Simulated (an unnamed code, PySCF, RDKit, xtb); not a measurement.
# Which structure has the formula C2H3BSi?, part 2 of 2

Given the formula C2H3BSi and nothing else, which arrangement of the atoms is the most stable in the gas at 298.15 K, and what are its properties?

xtb, the unnamed code and PySCF; isolated molecules. Earlier steps stand in the parts before.

## 11. Putting it together

Energies in kcal/mol from c595a; G adds the thermal terms to the CCSD(T)/def2-TZVP energy. The columns left of the relaxed level are at the tight-binding geometries.

| label | SMILES | spin | GFN2-xTB | HF/STO-3G | r2SCAN-D4/def2-SVP | B3LYP-D3(BJ)/def2-SVP | HF/def2-TZVP | MP2/def2-TZVP | CCSD(T)/def2-TZVP | G | share at equilibrium | T1 |
| --- | --- | --- | --- | --- | --- | --- | --- | --- | --- | --- | --- | --- |
| c595a | [BH2][C]1[CH][Si]1 ‡ | singlet | 0.0 | 0.0 | 0.0 | 0.0 | 0.0 | 0.0 | 0.0 | 0.0 | 100.0 % | 0.015 |
| c109a | [BH]1[CH]2[Si][CH]12 ‡ | singlet | 3.2 | -6.5 | -0.2 | 6.4 | 4.1 | 5.1 | 5.4 | 6.6 | < 0.1 % | 0.015 |
| c122a | [BH]1[CH][CH][Si]1 ‡ | singlet | 6.1 | -2.0 | 4.2 | 7.8 | 8.3 | 10.0 | 8.7 | 9.6 | < 0.1 % | 0.019 |

‡ marks the bonded skeleton alone, with all bonds drawn single: no Lewis structure was assigned that passes a check against the bond lengths.

Lowest found: c595a, `[BH2][C]1[CH][Si]1` ‡, a singlet of point group Cs. Bond lengths: C1–C2 1.325 Å, C1–B3 1.473 Å, C1–Si4 1.973 Å, C2–Si4 1.829 Å, B3–H5 1.207 Å, B3–H6 1.208 Å, C2–H7 1.090 Å. Angles: C1–C2–Si4 75.6°, C2–C1–B3 152.1°, C2–C1–Si4 63.9°, B3–C1–Si4 88.2°, C1–Si4–C2 40.6°, C1–C2–H7 135.4°, Si4–C2–H7 149.0°, C1–B3–H5 119.3°, C1–B3–H6 119.4°, H5–B3–H6 120.8°.

```xyz
7

C    -1.2366    0.3245   -0.8798
C    -2.0380   -0.5089   -0.2329
B    -0.3575    1.5056   -0.9352
Si   -1.5257    0.7071    1.0344
H    -0.8173    2.5697   -1.2733
H     0.8322    1.3663   -0.7823
H    -2.6099   -1.3986   -0.4972
```

‡ marks the bonded skeleton alone, with all bonds drawn single: no Lewis structure was assigned that passes a check against the bond lengths.

## 12. Density, orbitals and dipole (PBE0/def2-TZVPD)

Contents of input.yaml:

```yaml
crystal:
  periodic: [false, false, false]
  atoms:
    - {symbol: C, position_ang: [-1.236629, 0.324494, -0.879771]}
    - {symbol: C, position_ang: [-2.037985, -0.508901, -0.232887]}
    - {symbol: B, position_ang: [-0.357489, 1.505597, -0.935194]}
    - {symbol: Si, position_ang: [-1.525682, 0.707057, 1.034376]}
    - {symbol: H, position_ang: [-0.817313, 2.569684, -1.273262]}
    - {symbol: H, position_ang: [0.832185, 1.366268, -0.782304]}
    - {symbol: H, position_ang: [-2.609872, -1.398552, -0.497242]}
basis:
  gaussian: {orbitals: def2-TZVPD}
hamiltonian: {xc: {name: PBE0}}
output: {forces: true, orbitals: {seedname: orbitals}}
```

Run with:

```console
$ dft run input.yaml --threads 1 --pin off --max-ram 2610MiB --events-out events.jsonl --progress --plain --runs-dir runs
```

Output, shortened:

```text
Warning: RAYON_NUM_THREADS=1 ignored (pool sized by the plan → 1); use --threads N
Functional definition: PBE0
  name "PBE0"
[...]
962 factors; their error is unknown
[...]
mean field -10668.56301813 eV, -392.0624595046 hartree, gradient 1.7e-5 eV, S^2 0.000000; 0 other end points of the search recorded, 0 dependent functions left out
[...]
reference -10668.56305174 eV, -392.0624607397 hartree; 17, 17 occupied and 164, 164 virtual orbitals, 962 factors
Total energy: -10668.56305174 eV, -392.0624607397 hartree
Atom 0 at    -1.236629     0.324494    -0.879771 Å, force    -0.198428    -0.121567     0.373276 eV/Å
Atom 1 at    -2.037985    -0.508901    -0.232887 Å, force     0.160413     0.189224    -0.077111 eV/Å
Atom 2 at    -0.357489     1.505597    -0.935194 Å, force    -0.048903     0.005057     0.178084 eV/Å
Atom 3 at    -1.525682     0.707057     1.034376 Å, force     0.057129    -0.159495    -0.589005 eV/Å
Atom 4 at    -0.817313     2.569684    -1.273262 Å, force     0.069811    -0.222181     0.063912 eV/Å
Atom 5 at     0.832185     1.366268    -0.782304 Å, force    -0.241409     0.002089    -0.030133 eV/Å
Atom 6 at    -2.609872    -1.398552    -0.497242 Å, force     0.201385     0.306873     0.080976 eV/Å
Dipole moment:    -0.264848    -0.264908     0.240209 e Å
```

Run time: 8.7 s. Hardware: 1 thread of AMD EPYC 7R43 (Zen 3), shared host.

## 13. Frequencies after a tight-binding relaxation (GFN2-xTB)

Contents of start.xyz:

```xyz
7
c595a
C     -1.236629     0.324494    -0.879771
C     -2.037985    -0.508901    -0.232887
B     -0.357489     1.505597    -0.935194
Si    -1.525682     0.707057     1.034376
H     -0.817313     2.569684    -1.273262
H      0.832185     1.366268    -0.782304
H     -2.609872    -1.398552    -0.497242
```

Run with:

```console
$ xtb start.xyz --gfn 2 --ohess tight
```

Output, shortened:

```text
* xtb version 6.7.1
[...]
          :  # basis functions                  25          :
[...]
          :  # electrons                        18          :
[...]
          :  Hamiltonian                  GFN2-xTB          :
[...]
          :  net charge                          0          :
          :  unpaired electrons                  0          :
[...]
   *** convergence criteria satisfied after 15 iterations ***
[...]
   *** GEOMETRY OPTIMIZATION CONVERGED AFTER 19 ITERATIONS ***
[...]
   *** convergence criteria satisfied after 3 iterations ***
[...]
         ::                     SUMMARY                     ::
         :::::::::::::::::::::::::::::::::::::::::::::::::::::
         :: total energy              -8.627145448506 Eh    ::
         :: gradient norm              0.000407560142 Eh/a0 ::
         :: HOMO-LUMO gap              2.514735778926 eV    ::
         ::.................................................::
         :: SCC energy                -8.763674763152 Eh    ::
         :: -> isotropic ES            0.024190336771 Eh    ::
         :: -> anisotropic ES          0.002038614069 Eh    ::
         :: -> anisotropic XC         -0.000124537014 Eh    ::
         :: -> dispersion             -0.004098037140 Eh    ::
         :: repulsion energy           0.136529314645 Eh    ::
         :: add. restraining           0.000000000000 Eh    ::
         :: total charge               0.000000000000 e     ::
         :::::::::::::::::::::::::::::::::::::::::::::::::::::
[...]
         9        2.0000           -0.3228769              -8.7859 (HOMO)
        10                         -0.2304621              -6.2712 (LUMO)
[...]
     #   Z          covCN         q      C6AA      α(0)
     1   6 C        2.740    -0.148    31.775     9.229
     2   6 C        2.788    -0.143    31.657     9.216
     3   5 B        2.780     0.182    18.560     7.203
     4  14 Si       1.734     0.336   187.568    29.109
     5   1 H        0.937    -0.121     6.351     3.940
     6   1 H        0.937    -0.121     6.352     3.940
     7   1 H        0.926     0.015     2.805     2.619
[...]
          | TOTAL ENERGY               -8.627145448505 Eh   |
          | TOTAL ENTHALPY             -8.581805424528 Eh   |
          | TOTAL FREE ENERGY          -8.615271086167 Eh   |
          | GRADIENT NORM               0.000407582060 Eh/α |
[...]
```

## 14. Electronic excitations (TD-B3LYP/def2-SVPD)

An in-house driver calls PySCF's response routines at TD-B3LYP/def2-SVPD; it has no typed input.

Output:

```text
coarse grid: 6744 points
cycle   1  E = -392.0238861246  dE =  3.803e-01  |g| = 3.689e-01  |ddm| = 4.458e+00
cycle   2  E = -391.9155945093  dE =  1.083e-01  |g| = 6.679e-01  |ddm| = 1.659e+00
cycle   3  E = -392.0719447208  dE = -1.564e-01  |g| = 1.087e-01  |ddm| = 1.067e+00
cycle   4  E = -392.0754575445  dE = -3.513e-03  |g| = 2.795e-02  |ddm| = 2.247e-01
cycle   5  E = -392.0756898188  dE = -2.323e-04  |g| = 8.090e-03  |ddm| = 5.587e-02
cycle   6  E = -392.0757054125  dE = -1.559e-05  |g| = 4.432e-03  |ddm| = 1.821e-02
cycle   7  E = -392.0757114805  dE = -6.068e-06  |g| = 5.454e-04  |ddm| = 6.387e-03
final grid: 61672 points
cycle   8  E = -392.1349542635  dE = -1.219e-05  |g| = 3.003e-03  |ddm| = 5.161e-02
cycle   9  E = -392.1349473745  dE =  6.889e-06  |g| = 5.504e-03  |ddm| = 1.171e-02
cycle  10  E = -392.1349569741  dE = -9.600e-06  |g| = 3.038e-04  |ddm| = 7.894e-03
cycle  11  E = -392.1349570107  dE = -3.663e-08  |g| = 7.875e-05  |ddm| = 7.049e-04
cycle  12  E = -392.1349570123  dE = -1.558e-09  |g| = 4.154e-05  |ddm| = 2.605e-04
cycle  13  E = -392.1349570127  dE = -4.317e-10  |g| = 1.711e-05  |ddm| = 7.262e-05
converged SCF energy = -392.1349570127

Static polarisability (au): isotropic 65.959, principal 48.953 67.338 81.585

Singlet excitations
state   eV       nm        f      main configurations
  1   3.4739    356.9   0.00016   H->L 0.98
  2   4.7955    258.5   0.00292   H-2->L 0.94
  3   4.8169    257.4   0.04158   H-1->L 0.92
  4   5.1481    240.8   0.00235   H->L+1 0.95
  5   6.0477    205.0   0.07320   H->L+2 0.70, H-3->L 0.12
  6   6.1456    201.7   0.00793   H-1->L+1 0.97
  7   6.5557    189.1   0.06703   H->L+3 0.72, H-2->L+1 0.21
  8   6.5654    188.8   0.00088   H-2->L+2 0.94

Triplet excitations (Tamm-Dancoff, eV): 3.0085 3.4058 4.3263
```

The roots found:

| excited state | energy (eV) | strength |
| --- | --- | --- |
| 1 | 3.474 | 0.0002 |
| 2 | 4.795 | 0.0029 |
| 3 | 4.817 | 0.0416 |
| 4 | 5.148 | 0.0024 |
| 5 | 6.048 | 0.0732 |
| 6 | 6.146 | 0.0079 |
| 7 | 6.556 | 0.0670 |
| 8 | 6.565 | 0.0009 |

## 15. NMR shieldings (GIAO PBE0/pcSseg-1)

An in-house driver calls PySCF's response routines at GIAO PBE0/pcSseg-1; it has no typed input.

Output:

```text
coarse grid: 6744 points
cycle   1  E = -391.9259157662  dE =  4.232e-01  |g| = 3.434e-01  |ddm| = 2.439e+00
cycle   2  E = -391.8671278389  dE =  5.879e-02  |g| = 5.454e-01  |ddm| = 9.594e-01
cycle   3  E = -391.9665090334  dE = -9.938e-02  |g| = 9.937e-02  |ddm| = 6.837e-01
cycle   4  E = -391.9692757689  dE = -2.767e-03  |g| = 2.068e-02  |ddm| = 1.076e-01
cycle   5  E = -391.9693991206  dE = -1.234e-04  |g| = 4.652e-03  |ddm| = 2.456e-02
cycle   6  E = -391.9694040675  dE = -4.947e-06  |g| = 2.350e-03  |ddm| = 7.780e-03
final grid: 61672 points
cycle   7  E = -391.9921808607  dE = -9.292e-06  |g| = 5.490e-03  |ddm| = 1.834e-02
cycle   8  E = -391.9921620357  dE =  1.883e-05  |g| = 9.720e-03  |ddm| = 1.503e-02
cycle   9  E = -391.9921895478  dE = -2.751e-05  |g| = 9.291e-04  |ddm| = 9.826e-03
cycle  10  E = -391.9921897621  dE = -2.142e-07  |g| = 1.135e-04  |ddm| = 8.332e-04
cycle  11  E = -391.9921897663  dE = -4.272e-09  |g| = 2.556e-05  |ddm| = 2.078e-04
cycle  12  E = -391.9921897665  dE = -1.864e-10  |g| = 8.494e-06  |ddm| = 5.017e-05
converged SCF energy = -391.9921897665

GIAO shielding tensors (ppm)
atom      isotropic    diamagn.    paramagn.     s11        s22        s33       span
  0 C      -72.974     265.642    -338.616   -231.410    -83.349     95.836    327.245
  1 C       46.699     263.061    -216.362    -42.791     54.319    128.569    171.360
  2 B       94.732     198.653    -103.921     54.933     89.038    140.225     85.292
  3 Si     197.308     877.861    -680.553   -234.607   -135.133    961.665   1196.271
  4 H       26.629      28.440      -1.811     24.184     26.733     28.969      4.785
  5 H       26.626      30.494      -3.869     24.179     26.729     28.970      4.791
  6 H       23.759      30.332      -6.573     22.113     22.585     26.581      4.468
```

Isotropic shieldings (absolute, not shifts):

| atoms | shielding (ppm) |
| --- | --- |
| C1 | -73.0 |
| C2 | 46.7 |
| B3 | 94.7 |
| Si4 | 197.3 |
| H5 | 26.63 |
| H6 | 26.63 |
| H7 | 23.76 |

## 16. The cation at the same geometry (PBE0/def2-TZVPD)

input.yaml: that of step 12 with these lines changed.

```diff
@@ -11,4 +11,9 @@
 basis:
-  gaussian: {orbitals: def2-TZVPD}
-hamiltonian: {xc: {name: PBE0}}
-output: {forces: true, orbitals: {seedname: orbitals}}
+  gaussian:
+    orbitals: def2-TZVPD
+total_charge: 1
+magnetization:
+  spin_polarized: true
+  initial_magnetization: 1
+hamiltonian:
+  xc: pbe0
```

Run with:

```console
$ dft run input.yaml --threads 1 --pin off --max-ram 2610MiB --events-out events.jsonl --progress --plain --runs-dir runs
```

Output:

```text
Warning: RAYON_NUM_THREADS=1 ignored (pool sized by the plan → 1); use --threads N
[... 2 set-up lines as earlier in the session ...]
  parameter a = 0.25
  parameter kappa = 0.804
  parameter beta = 0.06672455060314922
  exchange = (1 - a)*pbe_x(kappa = kappa, mu = beta*pi^2/3) + a*exact_x
  correlation = pbe_c(beta = beta)
962 factors; their error is unknown
mean field evaluation 1: about -10638.5954 eV, gradient 5.8e1 eV
mean field evaluation 2: about -10525.5995 eV, gradient 1.3e2 eV
mean field evaluation 4: about -10657.8773 eV, gradient 1.1e1 eV
mean field evaluation 8: about -10659.0395 eV, gradient 7.7e-1 eV
mean field evaluation 16: about -10659.0856 eV, gradient 1.1e-2 eV
mean field evaluation 32: about -10658.4373 eV, gradient 5.1e0 eV
mean field -10659.08560331 eV, -391.7141709341 hartree, gradient 2.0e-5 eV, S^2 0.757957; 4 other end points of the search recorded, 0 dependent functions left out
reference -10659.08563433 eV, -391.7141720737 hartree; 17, 16 occupied and 164, 165 virtual orbitals, 962 factors
Total energy: -10659.08563433 eV, -391.7141720737 hartree
```

It took 20 s on 1 thread of AMD EPYC 7R43 (Zen 3), shared host.

Difference from the parent: 9.48 eV.

## 17. The anion at the same geometry (PBE0/def2-TZVPD)

input.yaml: that of step 16 with these lines changed.

```diff
@@ -1 +1,3 @@
+basis:
+  gaussian: {orbitals: def2-TZVPD}
 crystal:
@@ -10,10 +12,5 @@
     - {symbol: H, position_ang: [-2.609872, -1.398552, -0.497242]}
-basis:
-  gaussian:
-    orbitals: def2-TZVPD
-total_charge: 1
-magnetization:
-  spin_polarized: true
-  initial_magnetization: 1
-hamiltonian:
-  xc: pbe0
+total_charge: -1
+magnetization: {spin_polarized: true, initial_magnetization: 1}
+hamiltonian: {xc: pbe0}
+scf: {lower_state_search: off}
```

Run with:

```console
$ dft run input.yaml --threads 1 --pin off --max-ram 2610MiB --events-out events.jsonl --progress --plain --runs-dir runs
```

Output, shortened:

```text
Warning: RAYON_NUM_THREADS=1 ignored (pool sized by the plan → 1); use --threads N
[... 2 set-up lines as earlier in the session ...]
[...]
962 factors; their error is unknown
[...]
mean field -10669.13072825 eV, -392.0833224667 hartree, gradient 8.0e-6 eV, S^2 0.761025; 0 other end points of the search recorded, 0 dependent functions left out
reference -10669.13076435 eV, -392.0833237933 hartree; 18, 17 occupied and 163, 164 virtual orbitals, 962 factors
Total energy: -10669.13076435 eV, -392.0833237933 hartree
Checks for a lower state left out: stability, starts, cluster_reference, orbital_swaps, neighbouring_geometries, increment
```

Wall time 7.8 s (1 thread of AMD EPYC 7R43 (Zen 3), shared host).

Parent less the species with the added electron: 0.57 eV.

## 18. The triplet at the same geometry (PBE0/def2-TZVPD)

input.yaml: that of step 17 with these lines changed.

```diff
@@ -1,3 +1 @@
-basis:
-  gaussian: {orbitals: def2-TZVPD}
 crystal:
@@ -12,5 +10,9 @@
     - {symbol: H, position_ang: [-2.609872, -1.398552, -0.497242]}
-total_charge: -1
-magnetization: {spin_polarized: true, initial_magnetization: 1}
-hamiltonian: {xc: pbe0}
-scf: {lower_state_search: off}
+basis:
+  gaussian:
+    orbitals: def2-TZVPD
+magnetization:
+  spin_polarized: true
+  initial_magnetization: 2
+hamiltonian:
+  xc: {name: PBE0}
```

Run with:

```console
$ dft run input.yaml --threads 1 --pin off --max-ram 2610MiB --events-out events.jsonl --progress --plain --runs-dir runs
```

Output, shortened:

```text
Warning: RAYON_NUM_THREADS=1 ignored (pool sized by the plan → 1); use --threads N
[... 7 set-up lines as earlier in the session ...]
962 factors; their error is unknown
mean field evaluation 1: about -10646.6099 eV, gradient 5.2e1 eV
mean field evaluation 2: about -10511.5055 eV, gradient 1.4e2 eV
mean field evaluation 4: about -10665.0271 eV, gradient 9.1e0 eV
mean field evaluation 8: about -10665.6214 eV, gradient 3.3e-1 eV
mean field evaluation 16: about -10665.6375 eV, gradient 1.0e-2 eV
mean field evaluation 32: about -10665.6375 eV, gradient 1.9e-5 eV
mean field -10665.63747065 eV, -391.9549476176 hartree, gradient 1.9e-5 eV, S^2 2.029692; 2 other end points of the search recorded, 0 dependent functions left out
reference -10665.63750428 eV, -391.9549488534 hartree; 18, 16 occupied and 163, 165 virtual orbitals, 962 factors
Total energy: -10665.63750428 eV, -391.9549488534 hartree
```

It took 20 s on 1 thread of AMD EPYC 7R43 (Zen 3), shared host.

It lies 2.93 eV above the singlet.

## 19. Stability of the closed-shell solution (PBE0/def2-SVP)

start.xyz: that of step 13 with these lines changed.

```diff
@@ -1,3 +1,3 @@
 7
-c595a
+
 C     -1.236629     0.324494    -0.879771
```

Contents of job.py:

```python
# BC1=[Si]=C1
from pyscf import gto, dft

molecule = gto.M(
    atom='start.xyz',
    basis='def2-svp',
    max_memory=1860,
    verbose=3,
    charge=0,
)

mf = dft.RKS(molecule, xc='pbe0')
mf = mf.density_fit(auxbasis='def2-universal-jkfit')
mf.max_cycle = 100
mf.grids.level = 3
mf.kernel()
if not mf.converged:
    mf = mf.newton().run(mf.mo_coeff, mf.mo_occ)

energy = mf.e_tot
print('Final energy', energy)
mo_i, mo_e, stable_i, stable_e = mf.stability(internal=True, external=True, return_status=True)
print('stable: internal', stable_i, 'external', stable_e)
```

Run with:

```console
$ OMP_NUM_THREADS=1 python job.py
```

Output:

```text
converged SCF energy = -391.850748141219
Final energy -391.85074814121907
<class 'pyscf.df.df_jk.DFRKS'> wavefunction is stable in the internal stability analysis
<class 'pyscf.df.df_jk.DFRKS'> wavefunction is stable in the real -> complex stability analysis
<class 'pyscf.df.df_jk.DFRKS'> wavefunction is stable in the RHF/RKS -> UHF/UKS stability analysis
stable: internal True external True
```

## 20. Results

What follows sums up all 2 parts.

| quantity | value |
| --- | --- |
| lowest structure found | [BH2][C]1[CH][Si]1 ‡, singlet, Cs |
| next finalist | [BH]1[CH]2[Si][CH]12 ‡, singlet, 6.6 kcal/mol higher in G |
| share at equilibrium, among the finalists | 100.0 % |
| funnel | 37 starts, 31 minima at GFN2-xTB, 13 screening runs, 4 relaxed, 3 ranked |
| harmonic wavenumbers, lowest and highest (B3LYP-D3(BJ)/def2-SVP) | 177 and 3234 cm⁻¹ |
| rotational constants, same geometry | 0.3823, 0.2507, 0.1577 cm⁻¹ |
| dipole moment (PBE0/def2-TZVPD) | 2.14 D |
| HOMO energy (PBE0/def2-TZVPD) | -7.42 eV |
| LUMO energy (PBE0/def2-TZVPD) | -2.34 eV |
| HOMO–LUMO gap (PBE0/def2-TZVPD) | 5.08 eV |
| lowest excitation (TD-B3LYP/def2-SVPD) | 3.47 eV (f = 0.000) |
| strongest of the states computed, same level | 6.05 eV (f = 0.073) |
| lowest triplet excitation, same level, Tamm-Dancoff | 3.01 eV |
| vertical ionisation energy | 9.48 eV |
| vertical electron affinity | 0.57 eV |
| vertical triplet less singlet | +2.93 eV |

What this shows: The search ends on `[BH2][C]1[CH][Si]1` ‡. Among the finalists first place is clear (6.6 kcal/mol); structures outside the list aren't covered. GFN2-xTB, B3LYP-D3(BJ)/def2-SVP, HF/def2-TZVP and MP2/def2-TZVP already put its bonding pattern lowest among the structures in one piece; HF/STO-3G and r2SCAN-D4/def2-SVP favour the singlet [BH]1[CH]2[Si][CH]12 ‡. The search is not exhaustive (a finite list of starts, one conformer a finalist), so a lower isomer can't be ruled out. Patterns outside the rules of the enumeration were met only by chance.

‡ marks the bonded skeleton alone, with all bonds drawn single: no Lewis structure was assigned that passes a check against the bond lengths.
